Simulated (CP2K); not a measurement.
# CH4BFOSi (SMILES O=CB[SiH2]F): revPBE-D3(BJ)/TZV2P-MOLOPT-PBE-GTH (core potential)

Aim: the energy change on altering one bond length of CH4BFOSi at revPBE-D3(BJ)/TZV2P-MOLOPT-PBE-GTH (core potential), from 2 runs. 

The calculation is run with CP2K 2026.2.

### 1 The system as given

CH4BFOSi: 9 atoms, total charge 0, spin state singlet. As SMILES, `O=CB[SiH2]F`. The shape is that of a PBE0-D4/def2-TZVP optimisation. This is one conformer, not always the lowest.

Bond lengths: O1–C2 1.227 Å, C2–B3 1.522 Å, B3–Si4 2.001 Å, Si4–F5 1.610 Å, C2–H6 1.099 Å, B3–H7 1.195 Å, Si4–H8 1.489 Å, Si4–H9 1.486 Å. Some angles: O1–C2–B3 90.0°, C2–B3–Si4 120.9°, B3–Si4–F5 110.9°, O1–C2–H6 122.9°, B3–C2–H6 147.1°, C2–B3–H7 117.0°, Si4–B3–H7 122.0°, B3–Si4–H8 109.8°, B3–Si4–H9 112.6°, F5–Si4–H8 107.4°.

### 2 A single-point energy at revPBE-D3(BJ)/TZV2P-MOLOPT-PBE-GTH (core potential)

calc.inp reads:

```
&GLOBAL
 PROJECT_NAME calc
 RUN_TYPE ENERGY
 PRINT_LEVEL MEDIUM
&END GLOBAL

&FORCE_EVAL
 METHOD QS
 &DFT
  BASIS_SET_FILE_NAME BASIS_MOLOPT_UZH
  POTENTIAL_FILE_NAME POTENTIAL_UZH
  &QS
   METHOD GPW
   EPS_DEFAULT 1.0E-10
  &END QS
  &MGRID
   CUTOFF 400
   REL_CUTOFF 50
   NGRIDS 4
  &END MGRID
  &POISSON
   PERIODIC NONE
   POISSON_SOLVER MULTIPOLE
  &END POISSON
  &SCF
   SCF_GUESS ATOMIC
   EPS_SCF 1.0E-06
   MAX_SCF 40
   &OT
    MINIMIZER DIIS
    PRECONDITIONER FULL_ALL
   &END OT
   &OUTER_SCF
    EPS_SCF 1.0E-06
    MAX_SCF 8
   &END OUTER_SCF
  &END SCF
  &XC
   &XC_FUNCTIONAL
    &PBE
     PARAMETRIZATION REVPBE
    &END PBE
   &END XC_FUNCTIONAL
   &VDW_POTENTIAL
    POTENTIAL_TYPE PAIR_POTENTIAL
    &PAIR_POTENTIAL
     TYPE DFTD3(BJ)
     PARAMETER_FILE_NAME dftd3.dat
     REFERENCE_FUNCTIONAL revPBE
     R_CUTOFF 15
    &END PAIR_POTENTIAL
   &END VDW_POTENTIAL
  &END XC
  &PRINT
   &MOMENTS
    PERIODIC F
    REFERENCE COM
    MAX_MOMENT 1
   &END MOMENTS
   &MO_CUBES
    NLUMO 5
    NHOMO -1
    WRITE_CUBE F
   &END MO_CUBES
   &HIRSHFELD OFF
   &END HIRSHFELD
  &END PRINT
 &END DFT
 &SUBSYS
  &CELL
   ABC 10 11.9 10.7
   PERIODIC NONE
  &END CELL
  &COORD
   O     -0.789500     0.780400     1.703800
   C     -0.128300     1.442100     0.910400
   B      0.628100     0.188700     0.495800
   Si    -0.077200    -1.007600    -0.945000
   F     -1.360800    -0.349200    -1.659700
   H     -0.262400     2.525000     0.778500
   H      1.608700    -0.084900     1.121700
   H      0.964000    -1.202600    -1.991900
   H     -0.494200    -2.338100    -0.430900
  &END COORD
  &TOPOLOGY
   &CENTER_COORDINATES
   &END CENTER_COORDINATES
  &END TOPOLOGY
  &KIND O
   BASIS_SET TZV2P-MOLOPT-PBE-GTH-q6
   POTENTIAL GTH-PBE-q6
  &END KIND
  &KIND C
   BASIS_SET TZV2P-MOLOPT-PBE-GTH-q4
   POTENTIAL GTH-PBE-q4
  &END KIND
  &KIND B
   BASIS_SET TZV2P-MOLOPT-PBE-GTH-q3
   POTENTIAL GTH-PBE-q3
  &END KIND
  &KIND Si
   BASIS_SET TZV2P-MOLOPT-PBE-GTH-q4
   POTENTIAL GTH-PBE-q4
  &END KIND
  &KIND F
   BASIS_SET TZV2P-MOLOPT-PBE-GTH-q7
   POTENTIAL GTH-PBE-q7
  &END KIND
  &KIND H
   BASIS_SET TZV2P-MOLOPT-PBE-GTH-q1
   POTENTIAL GTH-PBE-q1
  &END KIND
 &END SUBSYS
&END FORCE_EVAL
```

Started as:

```console
OMP_NUM_THREADS=1 cp2k.psmp calc.inp > calc.out
```

The log of the run:

```text
CP2K| version string:                                       CP2K version 2026.2
[...]
 GLOBAL| Method name                                                        CP2K
[...]
 GLOBAL| Run type                                                         ENERGY
[...]
 DFT| Spin restricted Kohn-Sham (RKS) calculation                            RKS
 DFT| Multiplicity                                                             1
[...]
 DFT| Charge                                                                   0
[...]
 FUNCTIONAL| PBE:
[...]
 QS| Method:                                                                 GPW
[...]
 QS| Density cutoff [a.u.]:                                                200.0
[...]
 QS| Relative density cutoff [a.u.]:                                        25.0
[...]
                             - Atoms:                                          9
[...]
                             - Spherical basis functions:                    201
[...]
 Number of electrons:                                                         28
[...]
     1 OT DIIS     0.15E+00    3.0     0.10168066       -52.2301920014 -5.22E+01
[...]
    28 OT DIIS     0.15E+00    2.9     0.00000082       -55.1478963965 -6.02E-10
  *** SCF run converged in    28 steps ***
[...]
  Overlap energy of the core charge distribution:               0.00000254173870
  Self energy of the core charge distribution:               -141.16467612398893
  Core Hamiltonian energy:                                     40.37608468844105
  Hartree energy:                                              59.29716361807240
  Exchange-correlation energy:                                -13.64105537010368
  Dispersion energy:                                           -0.01541575066154
  Total energy:                                               -55.14789639650199
[...]
                     Mulliken Population Analysis
 #  Atom  Element  Kind  Atomic population                           Net charge
       1     O        1          6.533271                             -0.533271
       2     C        2          3.599546                              0.400454
       3     B        3          2.877605                              0.122395
       4     Si       4          3.399792                              0.600208
       5     F        5          7.386912                             -0.386912
       6     H        6          0.963264                              0.036736
       7     H        6          1.049805                             -0.049805
       8     H        6          1.098900                             -0.098900
       9     H        6          1.090904                             -0.090904
 # Total charge                             28.000000                  0.000000
[...]
  Dipole moment [Debye]
    X=  0.1410018E+01 Y=  0.1508353E+01 Z=  0.2270017E+00  Total=      2.0772116
[...]
 HOMO - LUMO gap [eV] :    3.805877
 ENERGY| Total FORCE_EVAL ( QS ) energy [hartree]            -55.147896396501991
[...]
```

Wall time 91 s (1 thread of Intel Xeon Platinum 8259CL at 2.50GHz (Skylake/Cascade Lake), shared host); peak memory 1 GiB.

### 3 The distorted shape at the same level

job.inp reads:

```
&GLOBAL
    PROJECT job
    RUN_TYPE ENERGY
    PRINT_LEVEL MEDIUM
&END GLOBAL

&FORCE_EVAL
    METHOD Quickstep
    &DFT
        BASIS_SET_FILE_NAME BASIS_MOLOPT_UZH
        POTENTIAL_FILE_NAME POTENTIAL_UZH
        &QS
            METHOD GPW
            EPS_DEFAULT 1.0E-10
        &END QS
        &MGRID
            CUTOFF 400
            REL_CUTOFF 50
            NGRIDS 4
        &END MGRID
        &POISSON
            PERIODIC NONE
            POISSON_SOLVER MULTIPOLE
        &END POISSON
        &SCF
            SCF_GUESS ATOMIC
            EPS_SCF 1.0E-06
            MAX_SCF 40
            &OT
                MINIMIZER DIIS
                PRECONDITIONER FULL_ALL
            &END OT
            &OUTER_SCF
                EPS_SCF 1.0E-06
                MAX_SCF 10
            &END OUTER_SCF
        &END SCF
        &XC
            &XC_FUNCTIONAL
                &PBE
                    PARAMETRIZATION REVPBE
                &END PBE
            &END XC_FUNCTIONAL
            &VDW_POTENTIAL
                POTENTIAL_TYPE PAIR_POTENTIAL
                &PAIR_POTENTIAL
                    TYPE DFTD3(BJ)
                    PARAMETER_FILE_NAME dftd3.dat
                    REFERENCE_FUNCTIONAL revPBE
                    R_CUTOFF 15
                &END PAIR_POTENTIAL
            &END VDW_POTENTIAL
        &END XC
        &PRINT
            &MOMENTS
                PERIODIC F
                REFERENCE COM
                MAX_MOMENT 1
            &END MOMENTS
            &MO_CUBES
                NLUMO 5
                NHOMO -1
                WRITE_CUBE F
            &END MO_CUBES
            &HIRSHFELD OFF
            &END HIRSHFELD
        &END PRINT
    &END DFT
    &SUBSYS
        &CELL
            ABC 10.2 11.9 10.7
            PERIODIC NONE
        &END CELL
        &COORD
            O     -0.596987     0.681654     1.810990
            C      0.064213     1.343354     1.017590
            B      0.820613     0.089954     0.602990
            Si     0.115313    -1.106346    -0.837810
            F     -1.360800    -0.349200    -1.659700
            H     -0.069887     2.426254     0.885690
            H      1.801213    -0.183646     1.228890
            H      1.156513    -1.301346    -1.884710
            H     -0.301687    -2.436846    -0.323710
        &END COORD
        &TOPOLOGY
            &CENTER_COORDINATES
            &END CENTER_COORDINATES
        &END TOPOLOGY
        &KIND O
            BASIS_SET TZV2P-MOLOPT-PBE-GTH-q6
            POTENTIAL GTH-PBE-q6
        &END KIND
        &KIND C
            BASIS_SET TZV2P-MOLOPT-PBE-GTH-q4
            POTENTIAL GTH-PBE-q4
        &END KIND
        &KIND B
            BASIS_SET TZV2P-MOLOPT-PBE-GTH-q3
            POTENTIAL GTH-PBE-q3
        &END KIND
        &KIND Si
            BASIS_SET TZV2P-MOLOPT-PBE-GTH-q4
            POTENTIAL GTH-PBE-q4
        &END KIND
        &KIND F
            BASIS_SET TZV2P-MOLOPT-PBE-GTH-q7
            POTENTIAL GTH-PBE-q7
        &END KIND
        &KIND H
            BASIS_SET TZV2P-MOLOPT-PBE-GTH-q1
            POTENTIAL GTH-PBE-q1
        &END KIND
    &END SUBSYS
&END FORCE_EVAL
```

Started as:

```console
OMP_NUM_THREADS=1 cp2k.psmp job.inp > job.out
```

The log of the run:

```text
CP2K| version string:                                       CP2K version 2026.2
[...]
 GLOBAL| Method name                                                        CP2K
[...]
 GLOBAL| Run type                                                         ENERGY
[...]
 DFT| Spin restricted Kohn-Sham (RKS) calculation                            RKS
 DFT| Multiplicity                                                             1
[...]
 DFT| Charge                                                                   0
[...]
 FUNCTIONAL| PBE:
[...]
 QS| Method:                                                                 GPW
[...]
 QS| Density cutoff [a.u.]:                                                200.0
[...]
 QS| Relative density cutoff [a.u.]:                                        25.0
[...]
                             - Atoms:                                          9
[...]
                             - Spherical basis functions:                    201
[...]
 Number of electrons:                                                         28
[...]
     1 OT DIIS     0.15E+00    2.9     0.10298610       -52.4330744011 -5.24E+01
[...]
    36 OT DIIS     0.15E+00    3.0     0.00000082       -55.1298835503 -1.84E-10
  *** SCF run converged in    36 steps ***
[...]
  Overlap energy of the core charge distribution:               0.00000253698564
  Self energy of the core charge distribution:               -141.16467612398893
  Core Hamiltonian energy:                                     40.10077860929069
  Hartree energy:                                              59.51558377273999
  Exchange-correlation energy:                                -13.56636781312660
  Dispersion energy:                                           -0.01520453223324
  Total energy:                                               -55.12988355033242
[...]
                     Mulliken Population Analysis
 #  Atom  Element  Kind  Atomic population                           Net charge
       1     O        1          6.526008                             -0.526008
       2     C        2          3.590502                              0.409498
       3     B        3          2.868717                              0.131283
       4     Si       4          3.349808                              0.650192
       5     F        5          7.493826                             -0.493826
       6     H        6          0.959074                              0.040926
       7     H        6          1.048679                             -0.048679
       8     H        6          1.086000                             -0.086000
       9     H        6          1.077386                             -0.077386
 # Total charge                             28.000000                  0.000000
[...]
  Dipole moment [Debye]
    X=  0.2316720E+01 Y=  0.1192748E+01 Z=  0.8808083E+00  Total=      2.7505752
[...]
 HOMO - LUMO gap [eV] :    3.851964
 ENERGY| Total FORCE_EVAL ( QS ) energy [hartree]            -55.129883550332416
[...]
```

Run time: 1.9 min. Hardware: 1 thread of Intel Xeon Platinum 8259CL at 2.50GHz (Skylake/Cascade Lake), shared host; peak memory 1 GiB.

### 4 Outcome

At revPBE-D3(BJ)/TZV2P-MOLOPT-PBE-GTH (core potential):

| quantity | value |
| --- | --- |
| first shape: total energy | -55.14790 Eh |
| first shape: dipole moment | 2.08 D |
| first shape: HOMO energy | -6.78 eV |
| first shape: LUMO energy | -2.98 eV |
| first shape: HOMO–LUMO gap | 3.81 eV |
| first shape: dispersion energy | -40.47 kJ/mol |
| distorted shape: total energy | -55.12988 Eh |
| distorted shape: dipole moment | 2.75 D |
| distorted shape: HOMO energy | -6.96 eV |
| distorted shape: LUMO energy | -3.11 eV |
| distorted shape: HOMO–LUMO gap | 3.85 eV |
| distorted shape: dispersion energy | -39.92 kJ/mol |
| energy change with the Si4–F5 bond stretched from 1.610 to 1.851 Å | 0.490 eV |

In words: With the Si4–F5 bond stretched from 1.610 to 1.851 Å the energy rises by 0.49 eV (47.3 kJ/mol). The first shape isn't relaxed at this level, so the change isn't measured from a minimum.
